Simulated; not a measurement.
Task: vertical energies of changing the electron count of CH₄FSeSi, SMILES C[Si](F)[SeH], with the program, Python API. Give the script and its output. Settings (for the species named): MP2, def2-TZVP basis, multiplicity 2.

Contents of `ch4fsesi.xyz`:
```text
8

C    -0.11260    1.17900   -0.39510
Si    0.00190   -0.26890    0.70410
F     1.57660   -0.41740    1.18890
Se   -0.54220   -2.12730   -0.44260
H    -1.21410    1.31680   -0.75260
H     0.14160    2.15110    0.14700
H     0.51870    1.09960   -1.29080
H    -0.27780   -2.99010    0.78520
```

`ch4fsesi.py`:
```python
'''Vertical ionisation energy of CH4FSeSi.'''

from dataclasses import dataclass

import dft


@dataclass(frozen=True)
class Options:
    basis_set: str = 'def2-TZVP'
    method: str = 'mp2'


settings = Options()


def single_point(molecule, charge=0, unpaired=0):
    calc = (
        molecule.calculation()
        .basis(gaussian=settings.basis_set)
        .correlation(settings.method, electrons='valence')
    )
    if charge:
        calc = calc.charge(charge)
    if unpaired:
        calc = calc.spin('collinear', total=unpaired)
    return calc.run(threads=1).report['free_energy_ev']

system = dft.Crystal.molecule_from_extxyz('ch4fsesi.xyz')

# total-energy differences at one geometry
parent = single_point(system, 0, 1)
cation = single_point(system, 1, 0)
print(f'E(N)   = {parent:.5f} eV')
print(f'E(N-1) = {cation:.5f} eV  (0 unpaired)')
print(f'vertical ionisation energy {cation - parent:.3f} eV')
other = single_point(system, 1, 2)
print(f'to the state with 2 unpaired electrons: {other - parent:.3f} eV')
```

```console
$ python ch4fsesi.py
E(N)   = -76989.98124 eV
E(N-1) = -76981.95778 eV  (0 unpaired)
vertical ionisation energy 8.023 eV
to the state with 2 unpaired electrons: 9.638 eV
```

Caveats:
- These settings explore the input space; basis and method may be short of convergence.
- The geometry is a force-field or estimated start, not a minimum of this method, and the basis set is short of its limit. All parts are taken at fixed geometry, without zero-point energy. At an unrelaxed start these energies can be a whole eV from those at the minimum, and a small affinity can change sign.
- The species is open-shell (spin multiplicity 2).
- Only the spin states typed were run; another state of an ion can lie lower, by up to an eV or two.
- Wall time of the script: 34 s on 1 thread of Arm Neoverse V1, on a shared host, peak memory 0.52 GiB.
